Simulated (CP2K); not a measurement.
# CH5InO2 (SMILES [CH3][In]([OH])[OH]): PM3

Aim: the energy change on altering one bond length of CH5InO2 at PM3, from 2 runs. 

The results are computed with CP2K 2026.2.

3 further runs of the same task are left out: 3 set aside as unsound or not needed. Runs told in other sessions of the task aren't counted.

**1. The structure to begin with**

The species is CH5InO2 (9 atoms), meant as a singlet with charge 0. SMILES: `[CH3][In]([OH])[OH]`. The shape is that of a PBE0-D4/def2-TZVP optimisation. This is one conformer, not always the lowest.

Bond lengths: C1–In2 2.127 Å, In2–O3 1.981 Å, In2–O4 1.993 Å, C1–H5 1.090 Å, C1–H6 1.090 Å, C1–H7 1.089 Å, O3–H8 0.961 Å, O4–H9 0.959 Å. Some angles: C1–In2–O3 124.7°, C1–In2–O4 129.1°, O3–In2–O4 106.2°, In2–C1–H5 109.8°, In2–C1–H6 109.5°, In2–C1–H7 109.4°, In2–O3–H8 111.0°, In2–O4–H9 114.4°, H5–C1–H6 109.0°, H5–C1–H7 109.7°.

**2. A single-point energy at PM3**

gas.inp

```
&GLOBAL
 PROJECT gas
 RUN_TYPE ENERGY
 PRINT_LEVEL MEDIUM
&END GLOBAL

&FORCE_EVAL
 METHOD QUICKSTEP
 &DFT
  &QS
   METHOD PM3
   EPS_DEFAULT 1.0E-10
   &SE
    &COULOMB
     CUTOFF [angstrom] 50
     RC_RANGE [angstrom] 0
    &END COULOMB
    &EXCHANGE
     CUTOFF [angstrom] 50
     RC_RANGE [angstrom] 0
    &END EXCHANGE
   &END SE
  &END QS
  &POISSON
   PERIODIC NONE
   POISSON_SOLVER ANALYTIC
  &END POISSON
  &SCF
   SCF_GUESS ATOMIC
   EPS_SCF 1.0E-07
   MAX_SCF 50
   &OT
    MINIMIZER DIIS
    PRECONDITIONER FULL_ALL
   &END OT
   &OUTER_SCF
    EPS_SCF 1.0E-07
    MAX_SCF 5
   &END OUTER_SCF
  &END SCF
  &PRINT
   &MOMENTS
    PERIODIC F
    REFERENCE COM
    MAX_MOMENT 1
   &END MOMENTS
   &MO_CUBES
    NLUMO 1
    NHOMO -1
    WRITE_CUBE F
   &END MO_CUBES
   &HIRSHFELD OFF
   &END HIRSHFELD
  &END PRINT
 &END DFT
 &SUBSYS
  &CELL
   ABC 13 14.2 14.3
   PERIODIC NONE
  &END CELL
  &COORD
   UNIT bohr
   C     -0.1636503     1.7389260    -2.5817438
   In     0.2322473    -0.6351370     0.6383495
   O      2.7227174    -3.4128454     0.9465638
   O     -1.6981079    -0.5912953     3.8712929
   H     -2.1285875     1.7559335    -3.1989284
   H      0.4008109     3.6590767    -2.0932496
   H      1.0346251     1.0372707    -4.1003277
   H      2.5804210    -4.2394116     2.5569884
   H     -2.9802871     0.6872934     3.9610549
  &END COORD
  &TOPOLOGY
   &CENTER_COORDINATES
   &END CENTER_COORDINATES
  &END TOPOLOGY
 &END SUBSYS
&END FORCE_EVAL
```

Command:

```console
$ OMP_NUM_THREADS=1 cp2k.psmp -i gas.inp -o gas.out
```

The program printed:

```text
CP2K| version string:                                       CP2K version 2026.2
 CP2K| Input file name                                                   gas.inp

 GLOBAL| Basis set file name                                           BASIS_SET
 GLOBAL| Potential file name                                           POTENTIAL
 GLOBAL| Coordinate file name                                      __STD_INPUT__
 GLOBAL| Method name                                                        CP2K
 GLOBAL| Project name                                                        gas
 GLOBAL| Run type                                                         ENERGY
 GLOBAL| FFT library                                                       FFTW3
 GLOBAL| Diagonalization library                                       ScaLAPACK
 GLOBAL| Global print level                                               MEDIUM
 GLOBAL| Total number of message passing processes                             1
 GLOBAL| Number of threads for this process                                    1
 GLOBAL| CPU model name                                                  UNKNOWN

 CELL| Volume [angstrom^3]:                                          2639.780000
 CELL| Vector a [angstrom]:      13.000     0.000     0.000   |a| =    13.000000
 CELL| Vector b [angstrom]:       0.000    14.200     0.000   |b| =    14.200000
 CELL| Vector c [angstrom]:       0.000     0.000    14.300   |c| =    14.300000
 CELL| Angle (b,c), alpha [degree]:                                    90.000000
 CELL| Angle (a,c), beta  [degree]:                                    90.000000
 CELL| Angle (a,b), gamma [degree]:                                    90.000000
 CELL| Numerically orthorhombic:                                             YES
 CELL| Periodicity                                                          NONE

 GENERATE|  Preliminary Number of Bonds generated:                             0
 GENERATE|  Achieved consistency in connectivity generation.

                                   2008 - 2015

 SEMIEMPIRICAL|                             Coulomb Integral cutoff/taper values
 SEMIEMPIRICAL| Cutoff [a.u.]                                             94.486
 SEMIEMPIRICAL| Taper  [a.u.]                                             94.486
 SEMIEMPIRICAL| Range  [a.u.]                                              0.000

 SEMIEMPIRICAL|                            Exchange Integral cutoff/taper values
 SEMIEMPIRICAL| Cutoff [a.u.]                                             94.486
 SEMIEMPIRICAL| Taper  [a.u.]                                             94.486
 SEMIEMPIRICAL| Range  [a.u.]                                              0.000

 ATOMIC KIND INFORMATION

  1. Atomic kind: C                                     Number of atoms:       1

     Orbital Basis Set                                             Carbon_STO-6G

       Number of orbital shell sets:                                           2
       Number of orbital shells:                                               2
       Number of primitive Cartesian functions:                               12
       Number of Cartesian basis functions:                                    4
       Number of spherical basis functions:                                    4
       Norm type:                                                              2

     AE Potential information for                                         Carbon
       Gaussian exponent of the core charge distribution:               3.373250
       Electronic configuration (s p d ...):                       2   2   0   0

  2. Atomic kind: In                                    Number of atoms:       1

     Orbital Basis Set                                             Indium_STO-6G

       Number of orbital shell sets:                                           2
       Number of orbital shells:                                               2
       Number of primitive Cartesian functions:                               12
       Number of Cartesian basis functions:                                    4
       Number of spherical basis functions:                                    4
       Norm type:                                                              2

     AE Potential information for                                         Indium
       Gaussian exponent of the core charge distribution:               0.964506
       Electronic configuration (s p d ...):                       2   1   0   0

  3. Atomic kind: O                                     Number of atoms:       2

     Orbital Basis Set                                             Oxygen_STO-6G

       Number of orbital shell sets:                                           2
       Number of orbital shells:                                               2
       Number of primitive Cartesian functions:                               12
       Number of Cartesian basis functions:                                    4
       Number of spherical basis functions:                                    4
       Norm type:                                                              2

     AE Potential information for                                         Oxygen
       Gaussian exponent of the core charge distribution:               3.753049
       Electronic configuration (s p d ...):                       2   4   0   0

  4. Atomic kind: H                                     Number of atoms:       5

     Orbital Basis Set                                           Hydrogen_STO-6G

       Number of orbital shell sets:                                           1
       Number of orbital shells:                                               1
       Number of primitive Cartesian functions:                                6
       Number of Cartesian basis functions:                                    1
       Number of spherical basis functions:                                    1
       Norm type:                                                              2

     AE Potential information for                                       Hydrogen
       Gaussian exponent of the core charge distribution:              12.500000
       Electronic configuration (s p d ...):                       1   0   0   0

 MOLECULE KIND INFORMATION

 All atoms are their own molecule, skipping detailed information

 TOTAL NUMBERS AND MAXIMUM NUMBERS

  Total number of            - Atomic kinds:                                   4
                             - Atoms:                                          9
                             - Shell sets:                                    13
                             - Shells:                                        13
                             - Primitive Cartesian functions:                 78
                             - Cartesian basis functions:                     21
                             - Spherical basis functions:                     21

  Maximum angular momentum of the orbital basis functions:                     1

 MODULE QUICKSTEP: ATOMIC COORDINATES IN ANGSTROM

   Atom Kind Element         X             Y             Z       Z(eff)     Mass
      1    1 C     6      6.481550      8.173750      5.820650   4.0000  12.0107
      2    2 In   49      6.691050      6.917450      7.524650   3.0000 114.8180
      3    3 O     8      8.008950      5.447550      7.687750   6.0000  15.9994
      4    3 O     8      5.669550      6.940650      9.235450   6.0000  15.9994
      5    4 H     1      5.441750      8.182750      5.494050   1.0000   1.0079
      6    4 H     1      6.780250      9.189850      6.079150   1.0000   1.0079
      7    4 H     1      7.115650      7.802450      5.017050   1.0000   1.0079
      8    4 H     1      7.933650      5.010150      8.539950   1.0000   1.0079
      9    4 H     1      4.991050      7.617250      9.282950   1.0000   1.0079

 SCF PARAMETERS         Density guess:                                    ATOMIC
                        --------------------------------------------------------
                        max_scf:                                              50
                        max_scf_history:                                       0
                        max_diis:                                              4
                        --------------------------------------------------------
                        eps_scf:                                        1.00E-07
                        eps_scf_history:                                0.00E+00
                        eps_diis:                                       0.00E+00
                        eps_eigval:                                     1.00E-05
                        --------------------------------------------------------
                        level_shift [a.u.]:                             0.000000
                        --------------------------------------------------------
                        Outer loop SCF in use
                        No variables optimised in outer loop
                        eps_scf                                         1.00E-07
                        max_scf                                                5
                        No outer loop optimization
                        step_size                                       5.00E-01

 PW_GRID| Information for grid number                                          1
 PW_GRID| Cutoff [a.u.]                                                      1.0
 PW_GRID| spherical cutoff:                                                   NO
 PW_GRID|   Bounds   1             -6       5                Points:          12
 PW_GRID|   Bounds   2             -7       7                Points:          15
 PW_GRID|   Bounds   3             -7       7                Points:          15
 PW_GRID| Volume element (a.u.^3)   6.598         Volume (a.u.^3)     17814.1187
 PW_GRID| Grid span                                                    FULLSPACE

 POISSON| Solver                                                        ANALYTIC
 POISSON| Periodicity                                                       NONE

 Extrapolation method: initial_guess

 Number of electrons:                                                         24
 Number of occupied orbitals:                                                 12
 Number of molecular orbitals:                                                12

 Number of orbital functions:                                                 21
 Number of independent orbital functions:                                     21

 SCF WAVEFUNCTION OPTIMIZATION

  ----------------------------------- OT ---------------------------------------
  Minimizer      : DIIS                : direct inversion
                                         in the iterative subspace
                                         using   7 DIIS vectors
                                         safer DIIS on
  Preconditioner : FULL_ALL            : diagonalization, state selective
  Precond_solver : DEFAULT
  stepsize       :    0.15000000                  energy_gap     :    0.08000000
  eps_taylor     :   0.10000E-15                  max_taylor     :             4
  ----------------------------------- OT ---------------------------------------

  Step     Update method      Time    Convergence         Total energy    Change
  ------------------------------------------------------------------------------
     1 OT DIIS     0.15E+00    0.0     0.40000608       -26.5839997954 -2.66E+01
     2 OT DIIS     0.15E+00    0.0     0.34513608       -28.3748729075 -1.79E+00
     3 OT DIIS     0.15E+00    0.0     0.19234248       -29.7339377271 -1.36E+00
     4 OT DIIS     0.15E+00    0.0     0.13838357       -30.1517641447 -4.18E-01
     5 OT DIIS     0.15E+00    0.0     0.10666764       -30.3848882432 -2.33E-01
     6 OT DIIS     0.15E+00    0.0     0.05933560       -30.5568938013 -1.72E-01
[... 42 lines of this table left out ...]
    49 OT DIIS     0.15E+00    0.0     0.00000735       -30.7385285462 -1.80E-09
    50 OT DIIS     0.15E+00    0.0     0.00000612       -30.7385285492 -2.98E-09

  Leaving inner SCF loop after reaching    50 steps.

  Core-core repulsion energy [eV]:                           1188.98686235868831
  Core Hamiltonian energy [eV]:                             -1339.35177526423536
  Two-electron integral energy [eV]:                        -1372.14597326555281
  Electronic energy [eV]:                                   -2025.42476189701188

  Total energy [eV]:                                         -836.43789953832334

  Atomic reference energy [eV]:                               833.64381789284403
  Heat of formation [kcal/mol]:                               -64.43305853682725

  outer SCF iter =    1 RMS gradient =   0.61E-05 energy =        -30.7385285492

  ----------------------------------- OT ---------------------------------------
  Minimizer      : DIIS                : direct inversion
                                         in the iterative subspace
                                         using   7 DIIS vectors
                                         safer DIIS on
  Preconditioner : FULL_ALL            : diagonalization, state selective
  Precond_solver : DEFAULT
  stepsize       :    0.15000000                  energy_gap     :    0.08000000
  eps_taylor     :   0.10000E-15                  max_taylor     :             4
  ----------------------------------- OT ---------------------------------------

  Step     Update method      Time    Convergence         Total energy    Change
  ------------------------------------------------------------------------------
     1 OT DIIS     0.15E+00    0.0     0.00000858       -30.7385285511 -1.91E-09
     2 OT DIIS     0.15E+00    0.0     0.00000543       -30.7385285534 -2.26E-09
     3 OT DIIS     0.15E+00    0.0     0.00000195       -30.7385285550 -1.61E-09
     4 OT DIIS     0.15E+00    0.0     0.00000055       -30.7385285553 -3.12E-10
     5 OT DIIS     0.15E+00    0.0     0.00000019       -30.7385285553 -2.41E-11
     6 OT DIIS     0.15E+00    0.0     0.00000005       -30.7385285553 -2.91E-12

  *** SCF run converged in     6 steps ***

  Core-core repulsion energy [eV]:                           1188.98686235868831
  Core Hamiltonian energy [eV]:                             -1339.35318433161956
  Two-electron integral energy [eV]:                        -1372.14315546403031
  Electronic energy [eV]:                                   -2025.42476206363494

  Total energy [eV]:                                         -836.43789970494652

  Atomic reference energy [eV]:                               833.64381789284403
  Heat of formation [kcal/mol]:                               -64.43306237924767

  outer SCF iter =    2 RMS gradient =   0.51E-07 energy =        -30.7385285553
  outer SCF loop converged in   2 iterations or   56 steps

 POPULATION ANALYSIS

  # Atom   Element   Kind        Atomic population                    Net charge
       1      C         1                 4.069625                     -0.069625
       2      In        2                 2.744963                      0.255037
       3      O         3                 6.377551                     -0.377551
       4      O         3                 6.409381                     -0.409381
       5      H         4                 0.936792                      0.063208
       6      H         4                 0.935430                      0.064570
       7      H         4                 0.931382                      0.068618
       8      H         4                 0.792937                      0.207063
       9      H         4                 0.801939                      0.198061
 # Total charge                          24.000000                     -0.000000

 SE_DIPOLE| Dipole type                                             non-periodic
 SE_DIPOLE| Moment [a.u.]           0.50076475      -0.78461155       0.42130754
 SE_DIPOLE| Moment [Debye]          1.27281692      -1.99428346       1.07085685
 SE_DIPOLE| Derivative [a.u.]       0.00000000       0.00000000       0.00000000

 *** WARNING in qs_scf_post_se.F:140 :: Printing of MO cube files not ***
 *** implemented for Semi-Empirical method.                           ***

 ENERGY| Total FORCE_EVAL ( QS ) energy [hartree]            -30.738528555335328

 MEMORY| Estimated peak process memory [MiB]                                 139

 -------------------------------------------------------------------------------
 ----                             MULTIGRID INFO                            ----
 -------------------------------------------------------------------------------
 total grid count     :          1806              cutoff [a.u.]            1.00

 -------------------------------------------------------------------------------
 -                                                                             -
 -                                T I M I N G                                  -
 -                                                                             -
 -------------------------------------------------------------------------------
 SUBROUTINE                       CALLS  ASD         SELF TIME        TOTAL TIME
                                MAXIMUM       AVERAGE  MAXIMUM  AVERAGE  MAXIMUM
 CP2K                                 1  1.0    0.003    0.003    0.466    0.466
 qs_energies                          1  2.0    0.000    0.000    0.459    0.459
 scf_env_do_scf                       1  3.0    0.000    0.000    0.456    0.456
 scf_env_do_scf_inner_loop           56  4.0    0.004    0.004    0.446    0.446
 qs_scf_new_mos                      56  5.0    0.000    0.000    0.401    0.401
 qs_scf_loop_do_ot                   56  6.0    0.000    0.000    0.401    0.401
 ot_scf_mini                         56  7.0    0.001    0.001    0.382    0.382
 dbcsr_multiply_generic            1199 10.3    0.021    0.021    0.345    0.345
 ot_mini                             56  8.0    0.000    0.000    0.261    0.261
 qs_ot_get_derivative                56  9.0    0.000    0.000    0.200    0.200
 qs_ot_get_derivative_diag           49 10.0    0.001    0.001    0.144    0.144
 make_m2s                          2398 11.3    0.010    0.010    0.139    0.139
 multiply_cannon                   1199 11.3    0.060    0.060    0.099    0.099
 qs_ot_get_p                         58  7.9    0.000    0.000    0.088    0.088
 make_images                       2398 12.3    0.027    0.027    0.076    0.076
 -------------------------------------------------------------------------------

 -------------------------------------------------------------------------------
```

Run time: 0.7 s. Hardware: 1 thread of Arm Neoverse V1, shared host.

[end of part 1 of 2]
